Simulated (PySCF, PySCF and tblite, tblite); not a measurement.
# C8H15N: a path driven as rotation about a bond, and NMR exchange

How fast is rotation about a bond in C8H15N (`CC(C)(C)C(C)(C)C#N`), and when do the exchanging lines merge?

Programs: PySCF 2.14.0 with density-fitted response routines of our own, and tblite 0.8.0. All values are computed, except where a source is named. Atoms count from 0 throughout.

### Step 1. The molecule as given

24 atoms, charge 0, multiplicity 1; geometry from: force field or distance geometry start.

Bonds of the start (Å): C0–C1 1.53, C0–H10 1.10, C0–H11 1.11, C0–H9 1.10, C1–C2 1.56, C1–C3 1.54, C1–C4 1.59, C2–H12 1.09, C2–H13 1.10, C2–H14 1.10, C3–H15 1.08, C3–H16 1.10, C3–H17 1.10, C4–C5 1.56, C4–C6 1.54, C4–C7 1.50, C5–H18 1.10, C5–H19 1.09, C5–H20 1.09, C6–H21 1.09, C6–H22 1.10, C6–H23 1.10, C7–N8 1.15.

### Step 2. GFN2-xTB relaxation, start minimum

Job settings and geometry (Å):

```
{"job": {"xc": "GFN2-xTB", "basis": "xTB", "kind": "relax"}, "charge": 0, "multiplicity": 1}
C     -1.887500     0.278000    -0.398600
C     -0.598700    -0.212100     0.268600
C     -0.746700     0.000000     1.806700
C     -0.524000    -1.737600     0.040700
C      0.690000     0.530300    -0.285600
C      0.858100     0.330000    -1.819400
C      2.000800     0.057300     0.374300
C      0.590000     2.003100    -0.048400
N      0.510400     3.138400     0.133100
H     -2.043800     1.357000    -0.261600
H     -1.910500     0.061700    -1.471900
H     -2.778600    -0.217000     0.035400
H      0.075600    -0.418600     2.377700
H     -0.832000     1.064700     2.054400
H     -1.668900    -0.474900     2.176900
H     -0.474400    -1.996400    -1.001800
H     -1.415000    -2.238000     0.452500
H      0.337700    -2.200200     0.550800
H      1.743100     0.874500    -2.181500
H      1.009700    -0.721200    -2.070700
H      0.004600     0.719700    -2.379000
H      2.184200    -1.007200     0.203600
H      2.872700     0.606100    -0.007000
H      1.991700     0.222200     1.458100
```

Launch:

```bash
> OMP_NUM_THREADS=1 python ens_run.py task.json out
```

This one command runs the whole study; its stages follow in the order run.

The log of the run:

```text
step      E/eV     max force
  0    -752.98937    1.275
  1    -753.04012    1.916
  2    -753.03180    2.555
  3    -753.08272    0.476
  4    -753.10132    0.652
  5    -753.12458    0.616
  6    -753.13127    0.288
  7    -753.13569    0.213
  8    -753.13968    0.371
  9    -753.14270    0.272
 10    -753.14446    0.094
 11    -753.14579    0.123
 12    -753.14709    0.212
 13    -753.14834    0.186
 14    -753.14953    0.095
 15    -753.15078    0.111
 16    -753.15209    0.179
 17    -753.15321    0.149
 18    -753.15396    0.053
 19    -753.15449    0.054
 20    -753.15491    0.101
 21    -753.15521    0.078
 22    -753.15537    0.031
 23    -753.15552    0.039
 24    -753.15574    0.102
 25    -753.15613    0.159
 26    -753.15664    0.169
 27    -753.15714    0.105
 28    -753.15745    0.030
 29    -753.15762    0.056
 30    -753.15774    0.056
 31    -753.15784    0.031
 32    -753.15791    0.019
 33    -753.15799    0.046
 34    -753.15811    0.068
 35    -753.15825    0.062
 36    -753.15838    0.029
 37    -753.15850    0.027
 38    -753.15859    0.050
 39    -753.15868    0.048
 40    -753.15874    0.023
 41    -753.15878    0.011
 42    -753.15881    0.025
 43    -753.15885    0.032
 44    -753.15888    0.020
 45    -753.15890    0.009
 46    -753.15892    0.016
 47    -753.15894    0.028
 48    -753.15897    0.030
 49    -753.15900    0.020
 50    -753.15902    0.009
 51    -753.15904    0.014
 52    -753.15905    0.014
 53    -753.15905    0.007
 54    -753.15906    0.003
 55    -753.15906    0.007
 56    -753.15906    0.008
 57    -753.15907    0.006
 58    -753.15907    0.003
 59    -753.15907    0.004
 60    -753.15907    0.006
 61    -753.15907    0.004
 62    -753.15908    0.002
```

Gain 0.170 eV; displacement 0.08 Å root mean square.

### Step 3. Relaxed scan, rotation

Job settings and geometry (Å):

```
{"job": {"xc": "GFN2-xTB", "basis": "xTB", "coordinate": [["t", [0, 1, 4, 5], 0.1111111111111111], ["t", [0, 1, 4, 6], 0.1111111111111111], ["t", [0, 1, 4, 7], 0.1111111111111111], ["t", [2, 1, 4, 5], 0.1111111111111111], ["t", [2, 1, 4, 6], 0.1111111111111111], ["t", [2, 1, 4, 7], 0.1111111111111111], ["t", [3, 1, 4, 5], 0.1111111111111111], ["t", [3, 1, 4, 6], 0.1111111111111111], ["t", [3, 1, 4, 7], 0.1111111111111111]], "kind": "drive"}, "charge": 0, "multiplicity": 1}
C     -1.856218     0.290090    -0.409875
C     -0.592376    -0.246074     0.275582
C     -0.721927     0.014051     1.782309
C     -0.513900    -1.757043     0.044752
C      0.667340     0.493870    -0.283079
C      0.838726     0.340217    -1.803583
C      1.977716     0.061745     0.395957
C      0.513432     1.913551    -0.023761
N      0.422339     3.037912     0.165526
H     -1.903462     1.375033    -0.341874
H     -1.893999     0.003261    -1.457720
H     -2.739517    -0.119116     0.075827
H      0.071179    -0.475879     2.341471
H     -0.693221     1.080693     1.995431
H     -1.670283    -0.378616     2.142883
H     -0.462527    -1.997170    -1.014014
H     -1.408459    -2.225841     0.449174
H      0.345871    -2.193456     0.546339
H      1.705934     0.911032    -2.131509
H      1.001419    -0.702344    -2.063447
H     -0.027486     0.711818    -2.343472
H      2.177426    -0.988518     0.201003
H      2.805015     0.644652    -0.005573
H      1.945244     0.225896     1.469210
```

The log of the run:

```text
point  coordinate     E/eV
  0    -34.600     -753.14858
  1    -49.000     -753.07067
  2    -64.200     -752.96288
  3    -80.000     -752.91058
  4    -95.800     -752.96232
  5   -110.900     -753.07299
  6   -125.200     -753.14745
  7   -139.900     -753.15845
```

The highest point is number 3, 5.5 kcal/mol above the first.

### Step 4. Nudged elastic band, leg 1

The job, as its differences from that of step 3:

```diff
@@ -1,2 +1,2 @@
-{"job": {"xc": "GFN2-xTB", "basis": "xTB", "coordinate": [["t", [0, 1, 4, 5], 0.1111111111111111], ["t", [0, 1, 4, 6], 0.1111111111111111], ["t", [0, 1, 4, 7], 0.1111111111111111], ["t", [2, 1, 4, 5], 0.1111111111111111], ["t", [2, 1, 4, 6], 0.1111111111111111], ["t", [2, 1, 4, 7], 0.1111111111111111], ["t", [3, 1, 4, 5], 0.1111111111111111], ["t", [3, 1, 4, 6], 0.1111111111111111], ["t", [3, 1, 4, 7], 0.1111111111111111]], "kind": "drive"}, "charge": 0, "multiplicity": 1}
+{"job": {"xc": "GFN2-xTB", "basis": "xTB", "kind": "neb"}, "charge": 0, "multiplicity": 1}
 C     -1.856218     0.290090    -0.409875
```

The log of the run:

```text
image   E - E0 / eV
  0       0.0000
  1       0.0368
  2       0.2087
  3       0.2154
  4       0.0421
  5       0.0006
  6      -0.0000
```

The highest point is number 3, 5.0 kcal/mol above the first.

### Step 5. Saddle search, leg 1

Job settings and geometry (Å):

```
{"job": {"xc": "GFN2-xTB", "basis": "xTB", "kind": "saddle"}, "charge": 0, "multiplicity": 1}
C     -1.812524     0.707033     0.256623
C     -0.613775    -0.251555     0.243110
C     -0.363866    -0.708763     1.685529
C     -1.023804    -1.492381    -0.559738
C      0.642876     0.472476    -0.380293
C      1.358806    -0.333315    -1.479802
C      1.704662     0.880060     0.658259
C      0.248012     1.715978    -1.020072
N      0.020386     2.709458    -1.538986
H     -1.588187     1.613708     0.814691
H     -2.095984     0.990289    -0.754891
H     -2.667980     0.222589     0.723444
H      0.480813    -1.389577     1.750853
H     -0.192015     0.132866     2.350294
H     -1.244691    -1.235967     2.046389
H     -1.261345    -1.244827    -1.590757
H     -1.915297    -1.925588    -0.110644
H     -0.245849    -2.250957    -0.546685
H      2.212390     0.236578    -1.843828
H      1.723265    -1.279703    -1.089966
H      0.704094    -0.523045    -2.325686
H      2.164373    -0.000811     1.097922
H      2.484864     1.460134     0.167333
H      1.280777     1.495317     1.446900
```

The log of the run:

```text
step      E/eV     max force
  0    -752.94365   0.0232
  1    -752.93169   0.0611
  2    -752.93922   0.0242
  3    -752.93430   0.0251
  4    -752.92981   0.0179
  5    -752.92428   0.0321
  6    -752.91970   0.0162
  7    -752.91488   0.0403
  8    -752.91756   0.0107
  9    -752.91507   0.0141
 10    -752.91321   0.0140
 11    -752.91167   0.0145
 12    -752.91133   0.0177
 13    -752.91134   0.0000
lowest wavenumbers (cm-1): -81.3 167.6 170.5 196.1 243.1 287.2
```

Point group Cs; 1 imaginary mode, 81i cm⁻¹, carried by C0, C2, C3, N8. Steps downhill from it reached both ends.

### Step 6. Shieldings, start: B3LYP/pcSseg-1

Job settings and geometry (Å):

```
{"job": {"kind": "nmr", "xc": "B3LYP", "basis": "pcSseg-1", "pop": false}, "charge": 0, "multiplicity": 1}
C     -1.856218     0.290090    -0.409875
C     -0.592376    -0.246074     0.275582
C     -0.721927     0.014051     1.782309
C     -0.513900    -1.757043     0.044752
C      0.667340     0.493870    -0.283079
C      0.838726     0.340217    -1.803583
C      1.977716     0.061745     0.395957
C      0.513432     1.913551    -0.023761
N      0.422339     3.037912     0.165526
H     -1.903462     1.375033    -0.341874
H     -1.893999     0.003261    -1.457720
H     -2.739517    -0.119116     0.075827
H      0.071179    -0.475879     2.341471
H     -0.693221     1.080693     1.995431
H     -1.670283    -0.378616     2.142883
H     -0.462527    -1.997170    -1.014014
H     -1.408459    -2.225841     0.449174
H      0.345871    -2.193456     0.546339
H      1.705934     0.911032    -2.131509
H      1.001419    -0.702344    -2.063447
H     -0.027486     0.711818    -2.343472
H      2.177426    -0.988518     0.201003
H      2.805015     0.644652    -0.005573
H      1.945244     0.225896     1.469210
```

The log of the run:

```text
coarse grid: 19056 points
cycle   1  E = -368.4065142396  dE =  8.207e-01  |g| = 6.550e-01  |ddm| = 4.197e+00
cycle   2  E = -368.2616807144  dE =  1.448e-01  |g| = 1.055e+00  |ddm| = 1.453e+00
cycle   3  E = -368.4948646958  dE = -2.332e-01  |g| = 2.988e-01  |ddm| = 9.695e-01
cycle   4  E = -368.5143860138  dE = -1.952e-02  |g| = 4.541e-02  |ddm| = 2.494e-01
cycle   5  E = -368.5148049466  dE = -4.189e-04  |g| = 1.578e-02  |ddm| = 6.335e-02
cycle   6  E = -368.5148641195  dE = -5.917e-05  |g| = 3.123e-03  |ddm| = 1.883e-02
cycle   7  E = -368.5148661494  dE = -2.030e-06  |g| = 9.016e-04  |ddm| = 3.120e-03
final grid: 181240 points
cycle   8  E = -368.5931404824  dE = -8.993e-05  |g| = 8.360e-03  |ddm| = 5.696e-02
cycle   9  E = -368.5931338108  dE =  6.672e-06  |g| = 9.746e-03  |ddm| = 1.494e-02
cycle  10  E = -368.5931578203  dE = -2.401e-05  |g| = 7.845e-04  |ddm| = 8.779e-03
cycle  11  E = -368.5931579126  dE = -9.231e-08  |g| = 5.238e-04  |ddm| = 1.455e-03
cycle  12  E = -368.5931579625  dE = -4.985e-08  |g| = 2.088e-04  |ddm| = 4.771e-04
cycle  13  E = -368.5931579713  dE = -8.884e-09  |g| = 4.946e-05  |ddm| = 1.800e-04
cycle  14  E = -368.5931579718  dE = -4.992e-10  |g| = 9.745e-06  |ddm| = 4.013e-05
converged SCF energy = -368.5931579718

GIAO shielding tensors (ppm)
atom      isotropic    diamagn.    paramagn.     s11        s22        s33       span
  0 C      151.644     247.681     -96.037    133.949    140.138    180.844     46.895
  1 C      143.302     244.079    -100.777    137.498    139.042    153.364     15.866
  2 C      151.638     247.678     -96.040    133.923    140.129    180.863     46.941
  3 C      157.867     246.822     -88.955    140.526    149.455    183.620     43.094
  4 C      142.145     246.854    -104.709    126.208    143.744    156.483     30.275
  5 C      156.354     245.393     -89.039    142.475    145.330    181.257     38.783
  6 C      156.352     245.393     -89.041    142.493    145.314    181.250     38.757
  7 C       52.244     262.994    -210.750    -69.500    -69.286    295.519    365.020
  8 N      -32.385     343.775    -376.159   -196.822   -181.818    281.486    478.308
  9 H       30.027      32.535      -2.508     25.676     29.281     35.125      9.449
 10 H       30.586      32.454      -1.868     26.212     29.382     36.164      9.952
 11 H       31.018      31.861      -0.843     27.146     28.676     37.232     10.086
 12 H       30.584      32.452      -1.868     26.213     29.377     36.163      9.951
 13 H       30.025      32.535      -2.510     25.670     29.285     35.121      9.450
 14 H       31.018      31.861      -0.843     27.146     28.676     37.231     10.086
 15 H       30.839      32.275      -1.436     26.211     29.583     36.722     10.511
 16 H       30.923      31.393      -0.470     27.078     28.602     37.089     10.011
 17 H       30.840      32.276      -1.437     26.210     29.588     36.721     10.511
 18 H       30.564      30.216       0.348     26.654     28.398     36.641      9.987
 19 H       30.652      31.629      -0.977     26.140     29.591     36.225     10.086
 20 H       30.192      31.411      -1.219     25.256     29.729     35.593     10.337
 21 H       30.654      31.626      -0.972     26.148     29.583     36.230     10.082
 22 H       30.564      30.217       0.347     26.656     28.393     36.641      9.985
 23 H       30.192      31.415      -1.223     25.247     29.739     35.589     10.342
```

Wall time 43 s (1 thread of Arm Neoverse V1, shared host); peak memory 1.1 GiB.

In short: HOMO -8.69 eV, LUMO 0.71 eV; dipole 3.97 D.

[end of part 1 of 2]
